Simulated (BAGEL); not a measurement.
# One shape, several levels: Cu2H2 ((CuH)2 ring)

We compute a comparison of 4 runs (ROHF/6-31G*, UHF/6-31G*, ROHF/def2-TZVP, UHF/def2-TZVP) of Cu2H2 ((CuH)2 ring). 

Program for the calculation: BAGEL 1.2.2.

9 further runs of the same task are left out: 5 that didn't finish, 4 set aside as unsound or not needed.

### Step 1. Starting point

Cu2H2: 4 atoms, total charge 0, spin state triplet. Geometry: a GFN1-xTB relaxation, a rough one for these elements and not checked as a minimum. That shape belongs to the parent species and isn't relaxed for this state.

Bond lengths: Cu1–Cu3 2.237 Å, Cu1–H2 1.714 Å, H2–Cu3 1.718 Å, Cu1–H4 1.718 Å, Cu3–H4 1.714 Å. Angles: Cu1–H2–Cu3 81.3°, Cu1–H4–Cu3 81.3°, Cu1–Cu3–H2 49.3°, Cu1–Cu3–H4 49.4°, Cu3–Cu1–H4 49.3°, H2–Cu1–Cu3 49.4°, H2–Cu3–H4 98.7°, H2–Cu1–H4 98.7°.

### Step 2. The energy at ROHF/6-31G(d) (density fitting with qzvpp-jkfit, spherical functions) (run 1)

File input.json:

```json
{ "bagel" : [

{
  "title" : "molecule",
  "basis" : "6-31gs.json",
  "df_basis" : "qzvpp-jkfit",
  "angstrom" : true,
  "geometry" : [
    { "atom" : "Cu", "xyz" : [      -0.809180,      -0.057930,       0.769590 ] },
    { "atom" : "H", "xyz" : [       0.458000,       1.078540,       0.566770 ] },
    { "atom" : "Cu", "xyz" : [       0.808310,       0.058660,      -0.770690 ] },
    { "atom" : "H", "xyz" : [      -0.457130,      -1.079270,      -0.565670 ] }
  ]
},

{ "title" : "rohf", "nopen" : 2 },

{ "title" : "print", "file" : "orbitals.molden", "orbitals" : true }

]}
```

The basis set 6-31G* is read from a file made from the Basis Set Exchange's data (not shown).

Launch:

```
BAGEL_NUM_THREADS=1 BAGEL input.json > input.out
```

Output:

```text
* using 1 threads per process

  ===============================================================
  ===============================================================

  *** Geometry ***

  { "atom" : "Cu", "xyz" : [     -1.529129,     -0.109472,      1.454314 ] },
  { "atom" : "H", "xyz" : [      0.865495,      2.038145,      1.071040 ] },
  { "atom" : "Cu", "xyz" : [      1.527485,      0.110851,     -1.456393 ] },
  { "atom" : "H", "xyz" : [     -0.863851,     -2.039525,     -1.068961 ] },

  Number of auxiliary basis functions:      564

  Since a DF basis is specified, we compute 2- and 3-index integrals:
    o Being stored without compression. Storage requirement is 0.023 GB

  Number of basis functions:       72
  Number of electrons      :       60

    * METHOD: MOLECULE                             1.40

  *** Open-shell HF ***

  === Nuclear Repulsion ===
   234.9563362704

      * DIIS with orbital gradients will be used.

  === ROHF iteration (6-31gs.json) ===
      0      -3277.52026686          0.08927570           0.36
      1      -3276.41823920          0.14675830           0.41
      2      -3276.51953900          0.14249346           0.52
[... 48 lines of this table left out ...]
     51      -3278.26696939          0.00000001           0.40
    * SCF iteration converged.

    * S^2 (ROHF) is 2.0000

    * Permanent dipole moment:
           (    0.003109,    -0.000577,    -0.000892) a.u.

    * METHOD: ROHF                                21.02

    * METHOD: PRINT                                0.02

  ===============================================================
```

Wall time 23 s (1 thread of Intel Xeon at 2.50GHz (Skylake/Cascade Lake), shared host).

### Step 3. The energy at UHF/6-31G(d) (density fitting with qzvpp-jkfit, spherical functions) (run 2)

File hf.json:

```json
{ "bagel": [

{
  "title": "molecule",
  "basis": "6-31gs.json",
  "df_basis": "qzvpp-jkfit",
  "angstrom": true,
  "geometry": [
    { "atom": "Cu", "xyz": [   -0.809180,   -0.057930,    0.769590 ] },
    { "atom": "H", "xyz": [    0.458000,    1.078540,    0.566770 ] },
    { "atom": "Cu", "xyz": [    0.808310,    0.058660,   -0.770690 ] },
    { "atom": "H", "xyz": [   -0.457130,   -1.079270,   -0.565670 ] }
  ]
},
{
  "title": "uhf",
  "nopen": 2
},
{
  "title": "print",
  "file": "orbitals.molden",
  "orbitals": true
}

]}
```

The basis set 6-31G* is read from a file made from the Basis Set Exchange's data (not shown).

Launch:

```
BAGEL_NUM_THREADS=1 BAGEL hf.json > hf.out
```

Output:

```text
* using 1 threads per process

  ===============================================================
  ===============================================================

  *** Geometry ***

  { "atom" : "Cu", "xyz" : [     -1.529129,     -0.109472,      1.454314 ] },
  { "atom" : "H", "xyz" : [      0.865495,      2.038145,      1.071040 ] },
  { "atom" : "Cu", "xyz" : [      1.527485,      0.110851,     -1.456393 ] },
  { "atom" : "H", "xyz" : [     -0.863851,     -2.039525,     -1.068961 ] },

  Number of auxiliary basis functions:      564

  Since a DF basis is specified, we compute 2- and 3-index integrals:
    o Being stored without compression. Storage requirement is 0.023 GB

  Number of basis functions:       72
  Number of electrons      :       60

    * METHOD: MOLECULE                             1.06

  *** Open-shell HF ***

  === Nuclear Repulsion ===
   234.9563362704

      * DIIS with orbital gradients will be used.

  === UHF iteration (6-31gs.json) ===
      0      -3277.52026686          0.08927570           0.41
      1      -3276.41257781          0.14694644           0.43
      2      -3276.52112587          0.14267088           0.49
[... 45 lines of this table left out ...]
     48      -3278.27336984          0.00000001           0.60
    * SCF iteration converged.

    * S^2 (UHF) is 2.0201

    * Permanent dipole moment:
           (    0.002726,    -0.000642,    -0.000565) a.u.

    * METHOD: UHF                                 21.23

    * METHOD: PRINT                                0.01

  ===============================================================
```

Wall time 23 s (1 thread of Intel Xeon at 2.50GHz (Skylake/Cascade Lake), shared host).

### Step 4. A single-point energy at ROHF/def2-TZVP (density fitting with qzvpp-jkfit) (run 3)

File calc.json:

```json
{ "bagel": [

{
  "title": "molecule",
  "basis": "def2-tzvp.json",
  "df_basis": "qzvpp-jkfit",
  "angstrom": true,
  "geometry": [
    { "atom": "Cu", "xyz": [   -0.809180,   -0.057930,    0.769590 ] },
    { "atom": "H", "xyz": [    0.458000,    1.078540,    0.566770 ] },
    { "atom": "Cu", "xyz": [    0.808310,    0.058660,   -0.770690 ] },
    { "atom": "H", "xyz": [   -0.457130,   -1.079270,   -0.565670 ] }
  ]
},
{ "title": "rohf", "charge": 0, "nopen": 2 },
{ "title": "print", "file": "orbitals.molden", "orbitals": true }

]}
```

The basis set def2-TZVP is read from a file made from the Basis Set Exchange's data (not shown).

Launch:

```
BAGEL_NUM_THREADS=1 BAGEL calc.json > calc.out
```

Output:

```text
* using 1 threads per process

  ===============================================================
  ===============================================================

  *** Geometry ***

  { "atom" : "Cu", "xyz" : [     -1.529129,     -0.109472,      1.454314 ] },
  { "atom" : "H", "xyz" : [      0.865495,      2.038145,      1.071040 ] },
  { "atom" : "Cu", "xyz" : [      1.527485,      0.110851,     -1.456393 ] },
  { "atom" : "H", "xyz" : [     -0.863851,     -2.039525,     -1.068961 ] },

  Number of auxiliary basis functions:      564

  Since a DF basis is specified, we compute 2- and 3-index integrals:
    o Being stored without compression. Storage requirement is 0.047 GB

  Number of basis functions:      102
  Number of electrons      :       60

    * METHOD: MOLECULE                             1.22

  *** Open-shell HF ***

  === Nuclear Repulsion ===
   234.9563362704

      * DIIS with orbital gradients will be used.

  === ROHF iteration (def2-tzvp.json) ===
      0      -3277.75244404          0.10861907           0.62
      1      -3271.17827354          0.32241685           0.59
      2      -3269.65484336          0.27906858           0.57
[... 39 lines of this table left out ...]
     42      -3278.87960334          0.00000001           0.62
    * SCF iteration converged.

    * S^2 (ROHF) is 2.0000

    * Permanent dipole moment:
           (    0.002292,    -0.000589,    -0.000809) a.u.

    * METHOD: ROHF                                28.11

    * METHOD: PRINT                                0.02

  ===============================================================
```

It took 30 s on 1 thread of Intel Xeon at 2.50GHz (Skylake/Cascade Lake), shared host.

### Step 5. A single-point energy at UHF/def2-TZVP (density fitting with qzvpp-jkfit) (run 4)

File hf.json:

```json
{ "bagel" : [

{
  "title" : "molecule",
  "basis" : "def2-tzvp.json",
  "df_basis" : "qzvpp-jkfit",
  "angstrom" : true,
  "geometry" : [
    { "atom" : "Cu", "xyz" : [   -0.809180,   -0.057930,    0.769590 ] },
    { "atom" : "H", "xyz" : [    0.458000,    1.078540,    0.566770 ] },
    { "atom" : "Cu", "xyz" : [    0.808310,    0.058660,   -0.770690 ] },
    { "atom" : "H", "xyz" : [   -0.457130,   -1.079270,   -0.565670 ] }
  ]
},
{ "title" : "uhf", "nopen" : 2 },
{ "title" : "print", "file" : "orbitals.molden", "orbitals" : true }

]}
```

The basis set def2-TZVP is read from a file made from the Basis Set Exchange's data (not shown).

Launch:

```
BAGEL_NUM_THREADS=1 BAGEL hf.json > hf.out
```

Output:

```text
* using 1 threads per process

  ===============================================================
  ===============================================================

  *** Geometry ***

  { "atom" : "Cu", "xyz" : [     -1.529129,     -0.109472,      1.454314 ] },
  { "atom" : "H", "xyz" : [      0.865495,      2.038145,      1.071040 ] },
  { "atom" : "Cu", "xyz" : [      1.527485,      0.110851,     -1.456393 ] },
  { "atom" : "H", "xyz" : [     -0.863851,     -2.039525,     -1.068961 ] },

  Number of auxiliary basis functions:      564

  Since a DF basis is specified, we compute 2- and 3-index integrals:
    o Being stored without compression. Storage requirement is 0.047 GB

  Number of basis functions:      102
  Number of electrons      :       60

    * METHOD: MOLECULE                             1.09

  *** Open-shell HF ***

  === Nuclear Repulsion ===
   234.9563362704

      * DIIS with orbital gradients will be used.

  === UHF iteration (def2-tzvp.json) ===
      0      -3277.75244404          0.10861907           0.42
      1      -3271.14839393          0.32291889           0.44
      2      -3269.65838050          0.27937701           0.51
[... 45 lines of this table left out ...]
     48      -3278.88838032          0.00000001           0.81
    * SCF iteration converged.

    * S^2 (UHF) is 2.0358

    * Permanent dipole moment:
           (    0.002265,    -0.000638,    -0.000835) a.u.

    * METHOD: UHF                                 29.33

    * METHOD: PRINT                                0.04

  ===============================================================
```

Run time: 31 s. Hardware: 1 thread of Intel Xeon at 2.50GHz (Skylake/Cascade Lake), shared host.

### Step 6. Overview of the runs

```
run                                                                level   energy (Eh)  dipole moment (D)   ⟨S²⟩  wall time
  1  ROHF/6-31G* (density fitting with qzvpp-jkfit, spherical functions)  -3278.266969               0.01  2.000       23 s
  2   UHF/6-31G* (density fitting with qzvpp-jkfit, spherical functions)  -3278.273370               0.01  2.020       23 s
  3                    ROHF/def2-TZVP (density fitting with qzvpp-jkfit)  -3278.879603               0.01  2.000       30 s
  4                     UHF/def2-TZVP (density fitting with qzvpp-jkfit)  -3278.888380               0.01  2.036       31 s
```

### Step 7. Results

| quantity | value |
| --- | --- |
| run 4: total energy | -3278.88838 Eh |
| run 4: dipole moment | 0.01 D |
| run 4: ⟨S²⟩ | 2.036 |

**Reading.** Over the runs the total energy spans 16.909 eV. All runs together took 1.8 min, the longest 31 s.
